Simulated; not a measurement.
# MnZnW3: a trial structure relaxed, part 2 of 2

Where does MnZnW3 go from the start given, cubic perovskite type (Pm-3m, No. 221)?

DFT PBE, scalar-relativistic, plane waves, PAW. Earlier steps stand in the parts before.

## (4) Relaxing cell and atoms

Contents of input.yaml:

```yaml
crystal:
  lattice:
    - [4.5326999385, 0.0, 0.0]
    - [0.0, 4.5326999385, 0.0]
    - [0.0, 0.0, 4.5326999385]
  atoms:
    - { symbol: Mn, position: [0.0, 0.0, 0.0], spin: 4.37 }
    - { symbol: Zn, position: [0.5, 0.5, 0.5] }
    - { symbol: W, position: [0.0, 0.5, 0.5] }
    - { symbol: W, position: [0.5, 0.0, 0.5] }
    - { symbol: W, position: [0.5, 0.5, 0.0] }
basis:
  ecutwfc: 420
kpoints:
  mp_grid: { grid: [8, 8, 8] }
hamiltonian:
  xc: pbe
scf:
  occupations: { method: gaussian, width: 0.1 }
output:
  forces: true
  stress: true
  eigenvalues: true
  populations: true
magnetization:
  spin_polarized: true
relax:
  adjacent_minimum: "off"
  f_tol: 0.01
  max_steps: 80
  cell: { stress_tol: 0.05 }
```

Launch:

```
$ dft run input.yaml --threads 1 --pin off --max-ram 2560MiB --backend cpu --events-out ev --progress --plain --runs-dir out
```

Log:

```text
Warning: RAYON_NUM_THREADS=1 ignored (pool sized by the plan → 1); use --threads N
Engine: dft, aarch64-unknown-linux-gnu
Pseudopotentials: kind: paw
Pseudopotential: Mn, paw, valence charge 15, recommended cutoff 420 eV (normal), Mn.paw
Pseudopotential: Zn, paw, valence charge 12, recommended cutoff 420 eV (normal), Zn.paw
Pseudopotential: W, paw, valence charge 14, recommended cutoff 420 eV (normal), W.paw
Functional definition: PBE
  parameter kappa = 0.804
  parameter beta = 0.06672455060314922
  exchange = pbe_x(kappa = kappa, mu = beta*pi^2/3)
  correlation = pbe_c(beta = beta)
Crystal: 5 atoms, lattice volume = 93.126 Å³
Basis set: ecut = 420 eV, 1839 PW (Γ), exchange–correlation on 64×64×64 points (8 copies of the dense FFT grid, shifted against one another)
Bands: 45, of which v1, the nominal top of the filled ones, is band 35 counted from 1 (34 counted from 0)
Symmetry: 48 space group operations
Space group: Pm-3m (ITA 221), of the structure as read, at distance tolerance 4.5e-5 Å
Magnetic group: BNS 221.92 (UNI 1594), of the structure as read, at distance tolerance 4.5e-5 Å
k-points: 35 of 512
Non-local potential: Mn, projectors of the file, l = 0: 3, l = 1: 2, l = 2: 3, l = 3: 1
Non-local potential: Zn, projectors of the file, l = 0: 2, l = 1: 2, l = 2: 3, l = 3: 1
Non-local potential: W, projectors of the file, l = 0: 3, l = 1: 2, l = 2: 2, l = 3: 1
PAW form: soft (Blöchl's): semilocal exchange-correlation on the pseudo side does not see the compensation charge
PAW one-centre angular grid: Mn, 590 points (default); XC on 64 Gauss nodes
PAW one-centre angular grid: Zn, 590 points (default); XC on 64 Gauss nodes
PAW one-centre angular grid: W, 590 points (default); XC on 64 Gauss nodes
Initial density: superposition of atomic densities (chi_scale 0.1, normalization cell, long waves kept (reshape's long-wave potential 0.00 eV rms))
Starting moments: Σ|m| = 4.37 μB on 1 of 5 sites
Initial wavefunctions: pseudopotential atomic-orbital guess
Functional: x = pbe(κ = 0.804, μ = 0.2195149727645171), c = pbe(β = 0.06672455060314922)
SCF iter   1: F=—  HF=-38363.799205 eV  |F-HF|=—  |Δ(HF+E_count)|=         —  Δρ=4.62e-2 (↑4.62e-2 ↓4.52e-2)  dr2=9.44e0  dr2_m=6.28e-2  M=3.297 μB ∫|m|=4.642 μB  β_m=0.30  ethr=3.10e-3  ⟨swp⟩=5.4  Hψ=10612  notcnv=0
Mixer restart at iter 1: flushing history
preconditioner: auto → Kerker (q_TF=auto, 2.595 Å⁻¹)  [metal: Δε(μ)=0.008 eV  Ē_g=6.361 eV  σ=0.100 eV  W_gap=0.05  n_scr=26 (ndim 8)  ℏωp=23.4 eV  f_vac=0.000  D(μ)=3.34/eV (n_scr^D=26)]
spin=Collinear: Kerker preconditioning applied to the charge; magnetization (m = ρ↑ − ρ↓) channel mixes plain (no charge-response kernel on spin).
SCF iter   2: F=—  HF=-38363.015238 eV  |F-HF|=—  |Δ(HF+E_count)|=   7.84e-1  Δρ=2.73e-2 (↑2.73e-2 ↓2.66e-2)  dr2=3.40e0  dr2_m=5.31e-2  M=3.290 μB ∫|m|=4.658 μB  β_m=0.48  ethr=3.10e-3  ⟨swp⟩=2.7  Hψ=5614  notcnv=0  defer=206
SCF iter   3: F=—  HF=-38362.273485 eV  |F-HF|=—  |Δ(HF+E_count)|=   7.42e-1  Δρ=1.02e-2 (↑1.02e-2 ↓9.50e-3)  dr2=3.28e-1  dr2_m=5.83e-3  M=3.256 μB ∫|m|=4.709 μB  β_m=0.51  ethr=3.10e-3  ⟨swp⟩=2.5  Hψ=5087  notcnv=0  defer=209
SCF iter   4: F=—  HF=-38362.217248 eV  |F-HF|=—  |Δ(HF+E_count)|=   5.62e-2  Δρ=3.84e-3 (↑3.84e-3 ↓3.47e-3)  dr2=2.44e-2  dr2_m=8.17e-4  M=3.217 μB ∫|m|=4.765 μB  β_m=0.53  ethr=4.75e-4  ⟨swp⟩=2.2  Hψ=5208  notcnv=0  defer=199
SCF iter   5: F=—  HF=-38362.225525 eV  |F-HF|=—  |Δ(HF+E_count)|=         —  Δρ=2.23e-3 (↑2.23e-3 ↓2.11e-3)  dr2=1.32e-2  dr2_m=3.04e-4  M=3.214 μB ∫|m|=4.786 μB  β_m=0.53  ethr=3.54e-5  ⟨swp⟩=2.1  Hψ=5049  notcnv=0  defer=190
Mixer restart at iter 5: flushing history
SCF iter   6: F=—  HF=-38362.230670 eV  |F-HF|=—  |Δ(HF+E_count)|=   5.14e-3  Δρ=1.32e-3 (↑1.23e-3 ↓1.32e-3)  dr2=3.13e-3  dr2_m=4.47e-4  M=3.209 μB ∫|m|=4.811 μB  β_m=0.63  ethr=1.91e-5  ⟨swp⟩=2.0  Hψ=5733  notcnv=0  defer=192
SCF iter   7: F=—  HF=-38362.231406 eV  |F-HF|=—  |Δ(HF+E_count)|=   7.37e-4  Δρ=8.48e-4 (↑5.30e-4 ↓8.48e-4)  dr2=1.55e-3  dr2_m=1.45e-4  M=3.205 μB ∫|m|=4.824 μB  β_m=0.78  ethr=4.54e-6  ⟨swp⟩=2.0  Hψ=4026  notcnv=0  defer=192
SCF iter   8: F=—  HF=-38362.231573 eV  |F-HF|=—  |Δ(HF+E_count)|=   1.67e-4  Δρ=4.68e-4 (↑4.68e-4 ↓4.27e-4)  dr2=5.49e-4  dr2_m=5.50e-6  M=3.196 μB ∫|m|=4.840 μB  β_m=0.68  ethr=2.24e-6  ⟨swp⟩=2.0  Hψ=4413  notcnv=0  defer=192
SCF iter   9: F=—  HF=-38362.231379 eV  |F-HF|=—  |Δ(HF+E_count)|=   1.94e-4  Δρ=3.21e-4 (↑3.21e-4 ↓2.23e-4)  dr2=2.05e-4  dr2_m=3.02e-6  M=3.194 μB ∫|m|=4.842 μB  β_m=0.65  ethr=7.95e-7  ⟨swp⟩=2.0  Hψ=4420  notcnv=0  defer=192
SCF iter  10: F=—  HF=-38362.231430 eV  |F-HF|=—  |Δ(HF+E_count)|=   5.07e-5  Δρ=7.40e-5 (↑6.38e-5 ↓7.40e-5)  dr2=1.08e-5  dr2_m=1.36e-6  M=3.194 μB ∫|m|=4.840 μB  β_m=0.83  ethr=2.98e-7  ⟨swp⟩=2.0  Hψ=5202  notcnv=0  defer=192
SCF iter  11: F=—  HF=-38362.231484 eV  |F-HF|=—  |Δ(HF+E_count)|=   5.39e-5  Δρ=1.04e-5 (↑1.03e-5 ↓1.04e-5)  dr2=1.99e-7  dr2_m=3.39e-8  M=3.193 μB ∫|m|=4.841 μB  β_m=0.91  ethr=1.56e-8  ⟨swp⟩=2.0  Hψ=4097  notcnv=0  defer=192
SCF iter  12: F=—  HF=-38362.231484 eV  |F-HF|=—  |Δ(HF+E_count)|=   8.88e-8  Δρ=2.85e-6 (↑2.01e-6 ↓2.85e-6)  dr2=1.62e-8  dr2_m=1.62e-9  M=3.192 μB ∫|m|=4.842 μB  β_m=0.96  ethr=2.88e-10  ⟨swp⟩=2.0  Hψ=4667  notcnv=0  defer=192
SCF iter  13: F=-38362.231484 eV  HF=-38362.231484 eV  |F-HF|=3.64e-11  |Δ(HF+E_count)|=   1.18e-9  Δρ=5.02e-7 (↑4.72e-7 ↓5.02e-7)  dr2=9.11e-10  dr2_m=2.03e-11  M=3.192 μB ∫|m|=4.842 μB  ethr=2.35e-11  ⟨swp⟩=8.0  Hψ=10982  notcnv=0
SCF 1 converged in 13 iterations: F = -38362.231484 eV  dr2 = 9.11e-10
relax step   1: F+E_penalty+E_count = -38362.23148382 eV  Δ(F+E_penalty+E_count) = +0.000e0 eV  max|allowed force component| = 4.770e-29 eV/Å  Δτ_max = 0.0000 Å  P = +0.057 GPa  Ω = 93.126 Å³  (13 SCF iters, dr2 threshold 1.00e-7 eV, accepted)
Crystal: 5 atoms, lattice volume = 93.172 Å³
Initial density: handed on by an earlier stage of this run
Starting moments: Σ|m| = 4.37 μB on 1 of 5 sites; this step starts from the density that it was given
Initial wavefunctions: those handed on with the density
iter 1 solved again at ethr=1.70e-9 eV; its pass at ethr=3.10e-3 eV (dr2=1.17e-6 eV) is discarded
SCF iter   1: F=—  HF=-38362.231466 eV  |F-HF|=—  |Δ(HF+E_count)|=         —  Δρ=5.49e-5 (↑5.49e-5 ↓3.95e-5)  dr2=1.46e-6  dr2_m=1.47e-6  M=3.192 μB ∫|m|=4.844 μB  β_m=0.65  ethr=1.70e-9  ⟨swp⟩=2.2  Hψ=12568  notcnv=0
preconditioner: auto → Kerker (q_TF=auto, 2.283 Å⁻¹)  [metal: Δε(μ)=0.017 eV  Ē_g=6.033 eV  σ=0.100 eV  W_gap=0.09  n_scr=18 (ndim 8)  ℏωp=23.4 eV  f_vac=0.000  D(μ)=4.11/eV (n_scr^D=32)]
spin=Collinear: Kerker preconditioning applied to the charge; magnetization (m = ρ↑ − ρ↓) channel mixes plain (no charge-response kernel on spin).
SCF iter   2: F=—  HF=-38362.231465 eV  |F-HF|=—  |Δ(HF+E_count)|=   5.00e-7  Δρ=1.77e-5 (↑1.27e-5 ↓1.77e-5)  dr2=2.34e-7  dr2_m=1.22e-7  M=3.192 μB ∫|m|=4.844 μB  β_m=0.52  ethr=1.70e-9  ⟨swp⟩=2.0  Hψ=5201  notcnv=0
SCF iter   3: F=—  HF=-38362.231465 eV  |F-HF|=—  |Δ(HF+E_count)|=   1.52e-8  Δρ=1.19e-5 (↑1.15e-5 ↓1.19e-5)  dr2=1.62e-7  dr2_m=7.55e-8  M=3.192 μB ∫|m|=4.844 μB  β_m=0.52  ethr=3.39e-10  ⟨swp⟩=2.0  Hψ=4641  notcnv=0
SCF iter   4: F=—  HF=-38362.231465 eV  |F-HF|=—  |Δ(HF+E_count)|=   1.06e-8  Δρ=4.77e-6 (↑3.78e-6 ↓4.77e-6)  dr2=3.36e-8  dr2_m=8.36e-9  M=3.192 μB ∫|m|=4.844 μB  β_m=0.67  ethr=2.34e-10  ⟨swp⟩=2.0  Hψ=4364  notcnv=0
SCF iter   5: F=—  HF=-38362.231465 eV  |F-HF|=—  |Δ(HF+E_count)|=   1.44e-8  Δρ=1.89e-6 (↑1.89e-6 ↓1.47e-6)  dr2=1.60e-8  dr2_m=1.62e-10  M=3.192 μB ∫|m|=4.844 μB  β_m=0.76  ethr=4.87e-11  ⟨swp⟩=2.0  Hψ=4335  notcnv=0
SCF iter   6: F=—  HF=-38362.231465 eV  |F-HF|=—  |Δ(HF+E_count)|=   4.61e-9  Δρ=9.11e-7 (↑9.11e-7 ↓6.83e-7)  dr2=1.21e-9  dr2_m=4.65e-11  M=3.192 μB ∫|m|=4.844 μB  β_m=0.88  ethr=2.32e-11  ⟨swp⟩=2.0  Hψ=5278  notcnv=0
SCF iter   7: F=-38362.231465 eV  HF=-38362.231465 eV  |F-HF|=6.85e-9  |Δ(HF+E_count)|=   2.52e-9  Δρ=1.49e-6 (↑9.77e-7 ↓1.49e-6)  dr2=7.39e-9  dr2_m=7.18e-11  M=3.192 μB ∫|m|=4.844 μB  ethr=1.76e-12  ⟨swp⟩=1.8  Hψ=9032  notcnv=0
SCF 2 converged in 7 iterations: F = -38362.231465 eV  dr2 = 7.39e-9
relax step   2: F+E_penalty+E_count = -38362.23146528 eV  Δ(F+E_penalty+E_count) = +1.854e-5 eV  max|allowed force component| = 5.601e-30 eV/Å  Δτ_max = 0.0000 Å  P = -0.018 GPa  Ω = 93.172 Å³  energy of the carried Pulay correction = -2.407e-5 eV  (7 SCF iters, dr2 threshold 8.11e-9 eV, accepted)
Initial wavefunctions: pseudopotential atomic-orbital guess (no wavefunctions were taken with the density)
iter 1 solved again at ethr=1.37e-7 eV; its pass at ethr=3.10e-3 eV (dr2=9.43e-5 eV) is discarded
SCF iter   1: F=—  HF=-38362.231472 eV  |F-HF|=—  |Δ(HF+E_count)|=         —  Δρ=5.31e-7 (↑5.31e-7 ↓3.52e-7)  dr2=3.39e-10  dr2_m=2.60e-11  M=3.192 μB ∫|m|=4.844 μB  β_m=0.65  ethr=1.37e-7  ⟨swp⟩=3.0  Hψ=19628  notcnv=0
eigensolver tolerance schedule: the retry pair's looser diagonalisation over-reported the residual by 277879.49 of it (diagonalisation noise at an unbounded share of the residual, at the tolerance the schedule requests for it); recorded, not acted on — ethr = c·dr2/N_el stays at c = 1.0e-1
spin=Collinear: Kerker preconditioning applied to the charge; magnetization (m = ρ↑ − ρ↓) channel mixes plain (no charge-response kernel on spin).
SCF iter   2: F=—  HF=-38362.231475 eV  |F-HF|=—  |Δ(HF+E_count)|=   2.91e-6  Δρ=3.51e-7 (↑3.51e-7 ↓2.89e-7)  dr2=2.12e-10  dr2_m=1.52e-11  M=3.192 μB ∫|m|=4.844 μB  β_m=0.38  ethr=1.00e-12  ⟨swp⟩=4.0  Hψ=7990  notcnv=0
SCF iter   3: F=—  HF=-38362.231475 eV  |F-HF|=—  |Δ(HF+E_count)|=  8.73e-11  Δρ=2.49e-7 (↑1.41e-7 ↓2.49e-7)  dr2=7.35e-11  dr2_m=8.32e-12  M=3.192 μB ∫|m|=4.844 μB  β_m=0.64  ethr=1.00e-12  ⟨swp⟩=2.0  Hψ=3538  notcnv=0
SCF iter   4: F=—  HF=-38362.231475 eV  |F-HF|=—  |Δ(HF+E_count)|=  8.73e-11  Δρ=1.81e-7 (↑7.79e-8 ↓1.81e-7)  dr2=5.06e-11  dr2_m=8.00e-12  M=3.192 μB ∫|m|=4.844 μB  β_m=0.82  ethr=1.00e-12  ⟨swp⟩=1.0  Hψ=3150  notcnv=0
SCF iter   5: F=—  HF=-38362.231475 eV  |F-HF|=—  |Δ(HF+E_count)|=  5.82e-11  Δρ=7.76e-8 (↑7.76e-8 ↓6.73e-8)  dr2=1.61e-11  dr2_m=2.13e-12  M=3.192 μB ∫|m|=4.844 μB  β_m=0.91  ethr=1.00e-12  ⟨swp⟩=1.7  Hψ=3507  notcnv=0
SCF iter   6: F=-38362.231475 eV  HF=-38362.231475 eV  |F-HF|=0.00e0  |Δ(HF+E_count)|=  7.28e-12  Δρ=2.54e-8 (↑2.39e-8 ↓2.54e-8)  dr2=1.16e-12  dr2_m=8.60e-14  M=3.192 μB ∫|m|=4.844 μB  ethr=1.00e-12  ⟨swp⟩=2.8  Hψ=8959  notcnv=0
SCF 3 converged in 6 iterations: F = -38362.231475 eV  dr2 = 1.16e-12
relax step   3: F+E_penalty+E_count = -38362.23147498 eV  Δ(F+E_penalty+E_count) = -9.707e-6 eV  max|allowed force component| = 5.995e-30 eV/Å  Δτ_max = 0.0000 Å  P = -0.018 GPa  Ω = 93.172 Å³  stress off target by 1.79e-2 GPa  SCF on the basis re-selected at this cell (its energy is not comparable with the rows above)  (6 SCF iters)
basis re-selected at this cell: Δ(F+E_penalty+E_count) = -9.707e-6 eV, ΔP = +0.000 GPa vs the last step (what re-selecting the basis moved, of the pressure what is left beyond the Pulay correction that the steps carried, after the strain that the cell walked since its last selection, with what the two solves' SCF thresholds leave and, on support functions, any second-order correction that the steps lacked; it is no measure of the basis error at this ecutwfc). This SCF's stress stands 1.79e-2 GPa from its target on what of the cell is left free (relax.cell.stress_tol is 5.00e-2 GPa) and its largest allowed force component is 6.00e-30 eV/Å (relax.f_tol is 1.00e-2 eV/Å): within both
SCF converged after 6 iterations
Magnetization: 3.1925 μB (36.0962 up, 32.9038 down)
Absolute magnetization: 4.8441 μB (∫|ρ↑−ρ↓|, with the PAW one-centre terms)
Spin contamination: 0.8635 ħ² per cell (⟨S²⟩ above its minimum at these occupations)
Per-site moments (μB) at R_I (Å): [(3.956455894955096, 1.3223210265631147), (-0.02127813378710306, 0.9350221647883352), (-0.13068696918816794, 0.9350221647883352), (-0.1306869691881685, 0.9350221647883352), (-0.13068696918816702, 0.9350221647883352)]
Free energy (F): -38362.231475 eV
Harris-Foulkes:  -38362.231475 eV  (|F-HF|=0.00e0)
Internal energy: -38362.210934 eV  (E = F + TS)
E sigma→0 (E₀):  -38362.221204 eV
Entropy (-TS):   -0.020541 eV (-4.108 meV/atom)
Fermi energy:    14.658884 eV
--- Per-component energies (eV) ---
  E_band       = -716.302665
  E_kinetic    = 1767.379067
  E_local      = -6532.133474  (includes V_loc(G=0)·N_el)
  E_nonlocal   = 857.072853
  E_hartree    = 2574.683665
  E_xc         = -1044.841084
  E_vxc        = -904.425772  (∫ρ·V_xc dr)
  E_paw        = -28806.350899  (= ΣΔE_a)
  E_vpaw       = -1053.562246  (= ΣTr[D̂ρ^β])
  E_aug_tail   = -0.000479  (compensation charges beyond the density's cutoff)
  E_ewald      = -7178.020582
  E_smearing   = -0.020541  (= −TS)
  E_closure    = 0.000000  (closes the sum)
  Σ components = -38362.231475   (vs F -38362.231475, Δ=0.00e0)
--- Forces (eV/Å), atoms counted from 1 ---
  atom   1  Mn    -0.00000000    -0.00000000     0.00000000
  atom   2  Zn    -0.00000000    -0.00000000    -0.00000000
  atom   3  W      0.00000000    -0.00000000     0.00000000
  atom   4  W      0.00000000    -0.00000000     0.00000000
  atom   5  W     -0.00000000     0.00000000     0.00000000
  max |Σ_I F_I| component: 8.94e-30 eV/Å
--- Stress (GPa, compression-positive) ---
       -0.017899       0.000000       0.000000
        0.000000      -0.017899      -0.000000
        0.000000      -0.000000      -0.017899
  P = ⅓ Tr σ = -0.0179 GPa (-0.179 kbar)
--- Band table (eV; the first three rows and the last of 70) ---
  k-point 0 ↑: bands = ["-66.4623", "-59.3721", "-59.3503", "-59.3503", "-35.1744", "-35.1744", "-35.1744", "-23.7278", "-23.7278", "-23.7278", "-23.4855", "-23.4855", "-23.4855", "-23.4489", "-23.4489", "-23.4489", "5.6239", "5.6791", "5.6791", "6.0303", "6.0303", "6.0303", "9.6592", "11.2076", "11.2076", "11.8824", "11.8824", "11.8824", "13.5293", "13.5293", "13.5293", "13.8906", "13.8906", "15.0951", "15.0951", "15.0951", "16.0796", "16.0796", "16.0796", "17.1470", "17.1470", "17.7067", "17.8518", "17.8518", "17.8518"]
  k-point 1 ↑: bands = ["-66.4623", "-59.3713", "-59.3510", "-59.3503", "-35.1744", "-35.1744", "-35.1744", "-23.7236", "-23.7236", "-23.7231", "-23.4870", "-23.4870", "-23.4858", "-23.4584", "-23.4519", "-23.4519", "5.6763", "5.6804", "5.8299", "6.0329", "6.0606", "6.0606", "9.7583", "11.2247", "11.2930", "11.9068", "11.9068", "11.9152", "13.4976", "13.5183", "13.5183", "13.6630", "13.9347", "14.7020", "14.7020", "14.7265", "16.0266", "16.1840", "16.1840", "16.6634", "17.1245", "17.5193", "17.8523", "18.0275", "18.0275"]
  k-point 2 ↑: bands = ["-66.4623", "-59.3692", "-59.3529", "-59.3503", "-35.1744", "-35.1744", "-35.1744", "-23.7129", "-23.7129", "-23.7101", "-23.4921", "-23.4921", "-23.4866", "-23.4828", "-23.4582", "-23.4582", "5.6834", "5.7166", "6.0389", "6.1359", "6.1359", "6.3583", "9.9980", "11.2223", "11.5120", "11.9739", "11.9739", "12.0027", "12.9792", "13.4107", "13.4903", "13.4903", "14.0820", "14.0820", "14.0843", "14.1285", "15.6732", "15.9044", "16.0443", "16.0443", "16.8234", "17.2341", "17.8535", "18.6353", "18.6353"]
  k-point 34 ↓: bands = ["-62.3324", "-59.4450", "-59.4450", "-59.4450", "-31.1195", "-31.1195", "-31.1195", "-24.0111", "-23.7286", "-23.7286", "-23.7286", "-23.6831", "-23.6831", "-23.5301", "-23.5301", "-23.5301", "6.4258", "6.4258", "6.4258", "6.4684", "6.4684", "9.5499", "9.5499", "9.5499", "11.0429", "11.1503", "13.7407", "13.7407", "13.7407", "13.9183", "13.9183", "13.9183", "14.7264", "14.7264", "14.7264", "15.2317", "15.2317", "16.8056", "16.8056", "16.8056", "17.2896", "17.2896", "17.4037", "17.4037", "17.4037"]
--- Relaxed structure (2 steps of the walk, 2 accepted, 1 SCFs on fresh bases) ---
  F+E_penalty+E_count = -38362.23147498 eV   max|allowed force component| = 5.995e-30 eV/Å   (the final SCF, on the basis selected at the relaxed cell)
  cell:  # Å, volume = 93.1717 Å³
    - [4.533440798973746, -1.2839532962581572e-34, 1.2839532962581572e-34]
    - [-1.2839532962581572e-34, 4.533440798973746, 0.0]
    - [1.2839532962581572e-34, 0.0, 4.533440798973746]
  atoms:
    - { symbol: Mn, position: [1.1341647797884861e-37, -7.538046402252744e-38, -2.0055352813332986e-38] }
    - { symbol: Zn, position: [0.5, 0.5, 0.5] }
    - { symbol: W, position: [1.1341647797884799e-37, 0.5, 0.5] }
    - { symbol: W, position: [0.5, 4.149383340687344e-39, 0.5] }
    - { symbol: W, position: [0.5, 0.5, 1.4522841692416395e-38] }
--- Löwdin populations: 5 sites ---
  site symbol       q [e]    m [muB]
     0     Mn     14.3459     4.0442
     1     Zn     10.8376    -0.0165
     2      W     14.2332    -0.2676
     3      W     14.2332    -0.2676
     4      W     14.2332    -0.2676
  spilling = 0.016186 (of n_electrons = 69.000000)
```

Run time: 67 s. Hardware: 1 thread of Arm Neoverse V2, shared host; peak memory 0.54 GiB.

The steps of the relaxation:

```csv
step,E - E(step 1) (eV/cell),largest force component (eV/Å),pressure (GPa),volume (Å³)
1,0.0000,0.0000,0.06,93.13
2,0.0000,0.0000,-0.02,93.17
3,0.0000,0.0000,-0.02,93.17
```

Step 1 is the start. Step 3 repeats the geometry before it on a plane-wave basis chosen anew for that cell, so its energy need not be comparable with the rows above.

|  | before | after | change |
| --- | --- | --- | --- |
| a (Å) | 4.533 | 4.533 | 0.0 % |
| b (Å) | 4.533 | 4.533 | 0.0 % |
| c (Å) | 4.533 | 4.533 | 0.0 % |
| volume (Å³/atom) | 18.63 | 18.63 | 0.0 % |
| shortest distance (Å) | 2.266 | 2.267 | 0.0 % |
| space group (0.01 Å) | Pm-3m | Pm-3m | same |

Forces and stress were held to the start's 48 operations: a distortion of lower symmetry was not tested.

Per atom:

| atom | moment in the atom's sphere (μB) | Löwdin electrons |
| --- | --- | --- |
| Mn1 | 3.96 | 14.35 |
| Zn2 | -0.02 | 10.84 |
| W3 | -0.13 | 14.23 |
| W4 | -0.13 | 14.23 |
| W5 | -0.13 | 14.23 |

The Löwdin counts miss 1.12 of the 69 electrons, which the atomic orbitals do not span, so they are no charges.

## (5) Results

The summary covers parts 1 to 2. Changes of volume or cell count from the first structure of part 1.

Formation energies count from the elements, computed with the same settings in runs not shown here.

| quantity | value |
| --- | --- |
| cell | a = 4.533 Å, b = 4.533 Å, c = 4.533 Å, α = 90.00°, β = 90.00°, γ = 90.00° |
| space group | Pm-3m (No. 221) |
| volume | 18.63 Å³/atom |
| gap on the mesh | none (metal) |
| formation energy from the elements | +2.029 eV/atom |
| largest moment | 3.96 μB |

The space group stayed Pm-3m, and from the first guess the volume went from 14.25 to 18.63 Å³/atom. The formation energy of +2.03 eV/atom is positive, so the elements lie lower than this structure; another structure of the compound can lie lower. Spin-orbit coupling is left out for W.
